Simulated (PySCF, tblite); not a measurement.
# C8H7O3−: tautomers, part 2 of 3

tblite 0.8.0 and PySCF 2.14.0. Atoms count from 0. Earlier steps stand in the parts before.

## 8. Geometry optimisation with GFN2-xTB

This step treats C8H7O3−, `C=C/C=C1\C=C[C@H](C(=O)[O-])O1`.

The job: settings as JSON, then the geometry in Å.

```
{"job": {"kind": "relax", "xc": "GFN2-xTB", "basis": "xTB"}, "charge": -1, "multiplicity": 1}
C      3.754000    -0.537500    -0.412300
C      2.470600    -0.644600     0.015400
C      1.449000     0.271100    -0.304300
C      0.151800     0.245300     0.074000
C     -0.488800    -0.734200     0.952900
C     -1.775100    -0.391600     1.063400
C     -2.032900     0.864000     0.285600
C     -3.163500     0.689300    -0.739000
O     -2.934600     1.029700    -1.937500
O     -4.271100     0.218600    -0.259400
O     -0.762000     1.197800    -0.327000
H      4.485600    -1.262900    -0.126200
H      4.026700     0.284700    -1.042900
H      2.237900    -1.490800     0.676500
H      1.694500     1.118400    -0.966400
H     -0.027600    -1.595200     1.400000
H     -2.524800    -0.916600     1.622400
H     -2.307400     1.667100     0.968100
```

The program printed:

```text
step      E/eV     max force
  0    -899.99163    4.272
  1    -900.33524    1.221
  2    -900.38803    0.580
  3    -900.42135    0.423
  4    -900.43818    0.534
  5    -900.45162    0.535
  6    -900.46408    0.319
  7    -900.47449    0.203
  8    -900.47790    0.166
  9    -900.48060    0.182
 10    -900.48354    0.188
 11    -900.48650    0.132
 12    -900.48902    0.119
 13    -900.49092    0.112
 14    -900.49249    0.099
 15    -900.49401    0.114
 16    -900.49554    0.125
 17    -900.49707    0.102
 18    -900.49857    0.114
 19    -900.50020    0.134
 20    -900.50215    0.142
 21    -900.50443    0.140
 22    -900.50679    0.126
 23    -900.50893    0.094
 24    -900.51077    0.093
 25    -900.51248    0.104
 26    -900.51414    0.101
 27    -900.51582    0.092
 28    -900.51766    0.100
 29    -900.51968    0.101
 30    -900.52143    0.107
 31    -900.52271    0.134
 32    -900.52361    0.150
 33    -900.52501    0.080
 34    -900.52717    0.098
 35    -900.52892    0.096
 36    -900.53055    0.109
 37    -900.53206    0.147
 38    -900.53425    0.158
 39    -900.53652    0.155
 40    -900.53848    0.138
 41    -900.53926    0.314
 42    -900.54108    0.149
 43    -900.54248    0.091
 44    -900.54476    0.062
 45    -900.54642    0.085
 46    -900.54772    0.093
 47    -900.54865    0.071
 48    -900.54947    0.099
 49    -900.55031    0.062
 50    -900.55113    0.076
 51    -900.55233    0.081
 52    -900.55312    0.086
 53    -900.55380    0.072
 54    -900.55427    0.041
 55    -900.55466    0.075
 56    -900.55502    0.053
 57    -900.55534    0.056
 58    -900.55562    0.040
 59    -900.55579    0.023
 60    -900.55590    0.024
 61    -900.55600    0.030
 62    -900.55611    0.032
 63    -900.55625    0.031
 64    -900.55641    0.026
 65    -900.55659    0.026
 66    -900.55676    0.037
 67    -900.55692    0.037
 68    -900.55704    0.032
 69    -900.55713    0.023
 70    -900.55722    0.020
 71    -900.55735    0.032
 72    -900.55745    0.031
 73    -900.55753    0.025
 74    -900.55758    0.017
 75    -900.55762    0.013
 76    -900.55765    0.012
 77    -900.55768    0.016
 78    -900.55770    0.020
 79    -900.55775    0.022
 80    -900.55781    0.019
 81    -900.55786    0.016
 82    -900.55788    0.011
 83    -900.55790    0.009
```

Step by step: (not every step is listed)

```csv
step,energy from step 0 (eV),largest force (eV/Å)
0,0.0000,4.2720
1,-0.3436,1.2212
2,-0.3964,0.5802
3,-0.4297,0.4232
4,-0.4466,0.5340
5,-0.4600,0.5350
6,-0.4724,0.3193
7,-0.4829,0.2031
8,-0.4863,0.1661
15,-0.5024,0.1139
22,-0.5152,0.1265
29,-0.5281,0.1009
36,-0.5389,0.1088
43,-0.5508,0.0908
50,-0.5595,0.0758
57,-0.5637,0.0563
64,-0.5648,0.0262
71,-0.5657,0.0318
78,-0.5661,0.0199
79,-0.5661,0.0222
80,-0.5662,0.0191
81,-0.5662,0.0160
82,-0.5662,0.0112
83,-0.5663,0.0087
```

Distances of close pairs at the start and the end, largest changes first:

```csv
bond,before (Å),after (Å),change (Å)
C6–C7,1.536,1.729,+0.194
C7–O9,1.296,1.215,-0.081
C7–O8,1.267,1.207,-0.059
C5–C6,1.499,1.448,-0.052
C6–O10,1.450,1.403,-0.047
C3–C4,1.464,1.436,-0.028
C2–H14,1.103,1.081,-0.022
C3–O10,1.380,1.361,-0.019
```

The end geometry stands in the next job.

## 9. Infrared spectrum with GFN2-xTB

The job: settings as JSON, then the geometry in Å.

```
{"job": {"kind": "ir", "xc": "GFN2-xTB", "basis": "xTB"}, "charge": -1, "multiplicity": 1}
C      3.684847    -0.539706    -0.499950
C      2.411893    -0.625196    -0.084996
C      1.427940     0.384343    -0.255867
C      0.142090     0.300161     0.195330
C     -0.520391    -0.734519     0.937853
C     -1.787518    -0.323522     1.170056
C     -1.997332     0.924182     0.466332
C     -3.059646     0.513762    -0.835067
O     -2.475804     0.123390    -1.817262
O     -4.216731     0.682031    -0.506204
O     -0.734451     1.322703     0.002329
H      4.392643    -1.337441    -0.344208
H      4.052742     0.333124    -1.014778
H      2.097811    -1.527937     0.426198
H      1.712375     1.281349    -0.788181
H     -0.065500    -1.656364     1.246543
H     -2.573453    -0.851982     1.677904
H     -2.509035     1.744257     0.967330
```

The program printed:

```text
mode    cm-1     km/mol
  1      41.1      1.11
  2      53.4      3.77
  3     116.7      4.21
  4     137.4      0.80
  5     169.6      1.40
  6     183.8      3.35
  7     270.4      1.13
  8     327.4     53.35
  9     373.6     30.17
 10     379.0     18.14
 11     473.6     15.05
 12     598.5    266.00
 13     635.3      0.06
 14     645.7    752.05
 15     656.9     20.61
 16     695.1     38.28
 17     718.2      4.60
 18     754.6     40.71
 19     782.6     11.10
 20     810.2      0.80
 21     823.2      1.33
 22     834.0      2.81
 23     915.6     38.76
 24     987.6     39.95
 25     995.7    276.77
 26     997.9     10.20
 27    1027.4     24.86
 28    1075.4     65.24
 29    1101.0      4.73
 30    1164.1     38.95
 31    1213.5     43.05
 32    1219.5     73.08
 33    1277.4    323.27
 34    1295.8    295.55
 35    1330.5    206.22
 36    1354.9     30.52
 37    1435.7     25.88
 38    1547.7     80.39
 39    1609.3    433.55
 40    1631.1    247.83
 41    1965.8    632.89
 42    2973.1    115.70
 43    3031.6     40.06
 44    3069.1     46.31
 45    3082.0     74.44
 46    3098.9    142.54
 47    3130.8     28.74
 48    3147.6     69.66
ZPE 335.909  H(298)-E 365.634  G(298)-E 242.323 kJ/mol  S 413.59 J/(mol K)
```

The strongest bands and the atoms that carry them (share of the mass-weighted mode):

```csv
cm⁻¹,km/mol,atoms
598,266.0,"C3 35 %, C6 15 %, O10 15 %, C7 12 %"
646,752.0,"C7 35 %, C3 16 %, O9 15 %, O8 14 %"
996,276.8,"C6 29 %, H17 20 %, H16 20 %, O10 15 %"
1277,323.3,"H17 19 %, C6 16 %, O9 14 %, O8 12 %"
1296,295.6,H13 43 %
1609,433.6,"C3 54 %, C2 38 %"
1631,247.8,"C1 50 %, C0 35 %"
1966,632.9,"C7 70 %, O8 16 %, O9 14 %"
```

## 10. Optimising the geometry at BP86-D3(BJ)/ma-def2-SVP

This step treats C₈H₇O₃−, `C=C/C=C1\C=C[C@H](C(=O)[O-])O1`.

Settings changed since step 9:

```diff
@@ -1,2 +1,2 @@
-{"job": {"kind": "ir", "xc": "GFN2-xTB", "basis": "xTB"}, "charge": -1, "multiplicity": 1}
+{"job": {"xc": "BP86", "basis": "ma-def2-SVP", "d3": "d3bj", "grid": 1, "kind": "geom"}, "charge": -1, "multiplicity": 1}
 C      3.684847    -0.539706    -0.499950
```

The program printed:

```text
step   0  E = -534.41914875  max force = 0.049109
step   1  E = -534.42909918  max force = 0.004009
step   2  E = -534.42933316  max force = 0.000939
step   3  E = -534.42948688  max force = 0.001407
step   4  E = -534.42966859  max force = 0.002276
step   5  E = -534.42971465  max force = 0.002203
step   6  E = -534.42983915  max force = 0.001134
step   7  E = -534.42992135  max force = 0.000953
step   8  E = -534.42992995  max force = 0.000706
step   9  E = -534.42990583  max force = 0.000544
step  10  E = -534.42992840  max force = 0.000484
step  11  E = -534.42992959  max force = 0.000338
optimisation converged
```

It took 5.5 min on 1 thread of Arm Neoverse V2, shared host; peak memory 0.97 GiB.

The steps of the relaxation:

```csv
step,energy from step 0 (eV),largest force component (eV/Å)
0,0.0000,2.5253
1,-0.2708,0.2062
2,-0.2771,0.0483
3,-0.2813,0.0724
4,-0.2863,0.1170
5,-0.2875,0.1133
6,-0.2909,0.0583
7,-0.2931,0.0490
8,-0.2934,0.0363
9,-0.2927,0.0280
10,-0.2933,0.0249
11,-0.2934,0.0174
```

Distances of close pairs at the start and the end, largest changes first:

```csv
bond,before (Å),after (Å),change (Å)
C6–C7,1.729,1.641,-0.088
C6–O10,1.403,1.447,+0.044
C7–O9,1.215,1.255,+0.041
C7–O8,1.207,1.243,+0.036
C5–C6,1.448,1.480,+0.032
C0–C1,1.342,1.370,+0.029
C0–H12,1.078,1.104,+0.026
C4–H15,1.073,1.097,+0.024
```

The final coordinates are the input of the step that follows.

```csv
at the end point,value
point group (found at 0.08 Å tolerance),C1
"rotational constants (GHz, main isotopes)","3.237, 0.531, 0.494"
```

## 11. Single point (C8H7O3−, C=C/C=C1\C=C[C@H](C(=O)[O-])O1): M06-2X/ma-def2-SVP

Geometry: BP86-D3(BJ)/ma-def2-SVP.

The job: settings as JSON, then the geometry in Å.

```
{"job": {"kind": "sp", "xc": "M06-2X", "basis": "ma-def2-SVP", "grid": 3}, "charge": -1, "multiplicity": 1}
C      3.813074    -0.573605    -0.074790
C      2.478789    -0.585203     0.236823
C      1.487939     0.368008    -0.177057
C      0.146782     0.292322     0.160294
C     -0.581257    -0.694076     0.946373
C     -1.895669    -0.322339     0.969855
C     -2.076551     0.885916     0.134295
C     -3.086940     0.546418    -1.113768
O     -2.544881     0.352472    -2.215584
O     -4.276143     0.521202    -0.712217
O     -0.731085     1.250718    -0.252590
H      4.493378    -1.358651     0.290451
H      4.247795     0.216882    -0.710509
H      2.119606    -1.416139     0.874253
H      1.793285     1.210896    -0.819194
H     -0.134515    -1.588190     1.398730
H     -2.737604    -0.851453     1.435673
H     -2.538768     1.757968     0.643583
```

The program printed:

```text
coarse grid: 74288 points
cycle   1  E = -533.8951447690  dE =  2.035e+00  |g| = 1.092e+00  |ddm| = 8.560e+00
cycle   2  E = -533.6810531724  dE =  2.141e-01  |g| = 1.570e+00  |ddm| = 1.011e+01
cycle   3  E = -534.1479141334  dE = -4.669e-01  |g| = 1.010e-01  |ddm| = 7.584e+00
cycle   4  E = -534.1493531342  dE = -1.439e-03  |g| = 7.995e-02  |ddm| = 5.226e-01
cycle   5  E = -534.1506424229  dE = -1.289e-03  |g| = 2.340e-02  |ddm| = 1.869e-01
cycle   6  E = -534.1507584140  dE = -1.160e-04  |g| = 7.323e-03  |ddm| = 7.078e-02
cycle   7  E = -534.1507709896  dE = -1.258e-05  |g| = 2.692e-03  |ddm| = 2.552e-02
cycle   8  E = -534.1507728770  dE = -1.887e-06  |g| = 1.085e-03  |ddm| = 8.109e-03
final grid: 223848 points
cycle   9  E = -534.1505181713  dE = -4.359e-06  |g| = 1.240e-03  |ddm| = 3.821e-02
cycle  10  E = -534.1505181317  dE =  3.967e-08  |g| = 1.495e-03  |ddm| = 7.207e-03
cycle  11  E = -534.1505185607  dE = -4.290e-07  |g| = 2.960e-04  |ddm| = 3.065e-03
cycle  12  E = -534.1505185787  dE = -1.802e-08  |g| = 1.099e-04  |ddm| = 7.561e-04
cycle  13  E = -534.1505185817  dE = -3.039e-09  |g| = 5.107e-05  |ddm| = 4.816e-04
converged SCF energy = -534.1505185817
```

It took 40 s on 1 thread of Arm Neoverse V2, shared host; peak memory 0.77 GiB.

## 12. Single point (C₈H₇O₃−, C=C/C=C1\C=C[C@H](C(=O)[O-])O1): M06-2X/ma-def2-SVP in tetrahydrofuran

Geometry: BP86-D3(BJ)/ma-def2-SVP.

Settings changed since step 11:

```diff
@@ -1,2 +1,2 @@
-{"job": {"kind": "sp", "xc": "M06-2X", "basis": "ma-def2-SVP", "grid": 3}, "charge": -1, "multiplicity": 1}
+{"job": {"kind": "sp", "xc": "M06-2X", "basis": "ma-def2-SVP", "grid": 3, "solvent": "tetrahydrofuran"}, "charge": -1, "multiplicity": 1}
 C      3.813074    -0.573605    -0.074790
```

The program printed:

```text
final grid: 223848 points
cycle   1  E = -534.2333937892  dE = -4.008e-03  |g| = 4.732e-02  |ddm| = 1.601e+00
cycle   2  E = -534.2335692864  dE = -1.755e-04  |g| = 4.902e-02  |ddm| = 3.038e-01
cycle   3  E = -534.2340912692  dE = -5.220e-04  |g| = 9.827e-03  |ddm| = 1.020e-01
cycle   4  E = -534.2341206961  dE = -2.943e-05  |g| = 4.601e-03  |ddm| = 4.008e-02
cycle   5  E = -534.2341294798  dE = -8.784e-06  |g| = 1.944e-03  |ddm| = 2.188e-02
cycle   6  E = -534.2341307151  dE = -1.235e-06  |g| = 6.603e-04  |ddm| = 7.012e-03
cycle   7  E = -534.2341308737  dE = -1.586e-07  |g| = 2.282e-04  |ddm| = 3.422e-03
cycle   8  E = -534.2341308954  dE = -2.166e-08  |g| = 9.924e-05  |ddm| = 1.822e-03
cycle   9  E = -534.2341308982  dE = -2.816e-09  |g| = 2.101e-05  |ddm| = 5.516e-04
converged SCF energy = -534.2341308982
```

Wall time 43 s (1 thread of Arm Neoverse V2, shared host); peak memory 0.94 GiB.

## 13. Single point (C8H7O3−, C=C/C=C1\C=C[C@H](C(=O)[O-])O1): M06-2X/ma-def2-SVP in dichloromethane

Geometry: BP86-D3(BJ)/ma-def2-SVP.

Settings changed since step 12:

```diff
@@ -1,2 +1,2 @@
-{"job": {"kind": "sp", "xc": "M06-2X", "basis": "ma-def2-SVP", "grid": 3, "solvent": "tetrahydrofuran"}, "charge": -1, "multiplicity": 1}
+{"job": {"kind": "sp", "xc": "M06-2X", "basis": "ma-def2-SVP", "grid": 3, "solvent": "dichloromethane"}, "charge": -1, "multiplicity": 1}
 C      3.813074    -0.573605    -0.074790
```

The program printed:

```text
final grid: 223848 points
cycle   1  E = -534.2359405733  dE = -4.302e-03  |g| = 4.865e-02  |ddm| = 1.665e+00
cycle   2  E = -534.2361410483  dE = -2.005e-04  |g| = 5.015e-02  |ddm| = 3.217e-01
cycle   3  E = -534.2366872505  dE = -5.462e-04  |g| = 1.018e-02  |ddm| = 1.052e-01
cycle   4  E = -534.2367194103  dE = -3.216e-05  |g| = 4.798e-03  |ddm| = 4.363e-02
cycle   5  E = -534.2367290113  dE = -9.601e-06  |g| = 2.004e-03  |ddm| = 2.331e-02
cycle   6  E = -534.2367303342  dE = -1.323e-06  |g| = 6.877e-04  |ddm| = 7.265e-03
cycle   7  E = -534.2367305092  dE = -1.750e-07  |g| = 2.383e-04  |ddm| = 3.669e-03
cycle   8  E = -534.2367305334  dE = -2.418e-08  |g| = 1.035e-04  |ddm| = 1.986e-03
cycle   9  E = -534.2367305364  dE = -3.076e-09  |g| = 2.186e-05  |ddm| = 5.779e-04
converged SCF energy = -534.2367305364
```

Wall time 43 s (1 thread of Arm Neoverse V2, shared host); peak memory 0.94 GiB.

## 14. Optimising the geometry with GFN2-xTB

This step treats C8H7O3−, `C=C/C=c1\cc/c(=C(\[O-])O)o1`.

The job: settings as JSON, then the geometry in Å.

```
{"job": {"kind": "relax", "xc": "GFN2-xTB", "basis": "xTB"}, "charge": -1, "multiplicity": 1}
C     -3.882400     0.685600     0.241600
C     -2.754500     0.024900     0.186100
C     -1.437200     0.659200     0.150700
C     -0.264700     0.072700     0.086700
C      0.063500    -1.348200     0.124600
C      1.385700    -1.464200     0.051900
C      1.982300    -0.138000     0.007500
C      3.303700     0.190400    -0.034400
O      4.301100    -0.593200    -0.070800
O      3.521600     1.546200    -0.062800
O      0.926100     0.769600     0.041800
H     -3.938300     1.769800     0.233100
H     -4.855500     0.164700     0.309400
H     -2.759500    -1.071900     0.216200
H     -1.456200     1.771700     0.132800
H     -0.638900    -2.158100     0.174100
H      1.985700    -2.359200     0.052100
H      4.499900     1.490700    -0.110600
```

The program printed:

```text
step      E/eV     max force
  0    -899.89986    4.124
  1    -900.13408    2.829
  2    -900.27896    0.801
  3    -900.30195    0.585
  4    -900.32297    0.462
  5    -900.33791    0.299
  6    -900.34556    0.232
  7    -900.35064    0.182
  8    -900.35264    0.124
  9    -900.35353    0.083
 10    -900.35420    0.070
 11    -900.35501    0.077
 12    -900.35573    0.069
 13    -900.35634    0.069
 14    -900.35685    0.055
 15    -900.35737    0.056
 16    -900.35787    0.062
 17    -900.35831    0.053
 18    -900.35866    0.048
 19    -900.35896    0.042
 20    -900.35921    0.042
 21    -900.35942    0.027
 22    -900.35957    0.034
 23    -900.35968    0.025
 24    -900.35977    0.023
 25    -900.35986    0.021
 26    -900.35994    0.024
 27    -900.36002    0.025
 28    -900.36011    0.023
 29    -900.36021    0.028
 30    -900.36028    0.024
 31    -900.36032    0.014
 32    -900.36034    0.011
 33    -900.36036    0.010
 34    -900.36038    0.012
 35    -900.36040    0.011
 36    -900.36041    0.011
 37    -900.36042    0.009
```

The steps of the relaxation: (not every step is listed)

```csv
step,energy from step 0 (eV),largest force (eV/Å)
0,0.0000,4.1243
1,-0.2342,2.8294
2,-0.3791,0.8014
3,-0.4021,0.5848
4,-0.4231,0.4615
5,-0.4380,0.2991
6,-0.4457,0.2323
7,-0.4508,0.1820
8,-0.4528,0.1238
10,-0.4543,0.0705
12,-0.4559,0.0686
14,-0.4570,0.0554
16,-0.4580,0.0620
18,-0.4588,0.0481
20,-0.4593,0.0415
22,-0.4597,0.0341
24,-0.4599,0.0233
26,-0.4601,0.0241
28,-0.4602,0.0232
30,-0.4604,0.0244
32,-0.4605,0.0111
33,-0.4605,0.0102
34,-0.4605,0.0120
35,-0.4605,0.0112
36,-0.4606,0.0106
37,-0.4606,0.0091
```

Distances of close pairs at the start and the end, largest changes first:

```csv
bond,before (Å),after (Å),change (Å)
C2–C3,1.313,1.378,+0.065
C5–C6,1.455,1.399,-0.056
C1–C2,1.462,1.412,-0.050
C4–C5,1.329,1.373,+0.043
C3–C4,1.459,1.420,-0.039
C0–C1,1.308,1.347,+0.038
C6–C7,1.362,1.400,+0.038
C7–O8,1.269,1.236,-0.033
```

The end geometry stands in the next job.

(Part 2 of 3 ends here.)
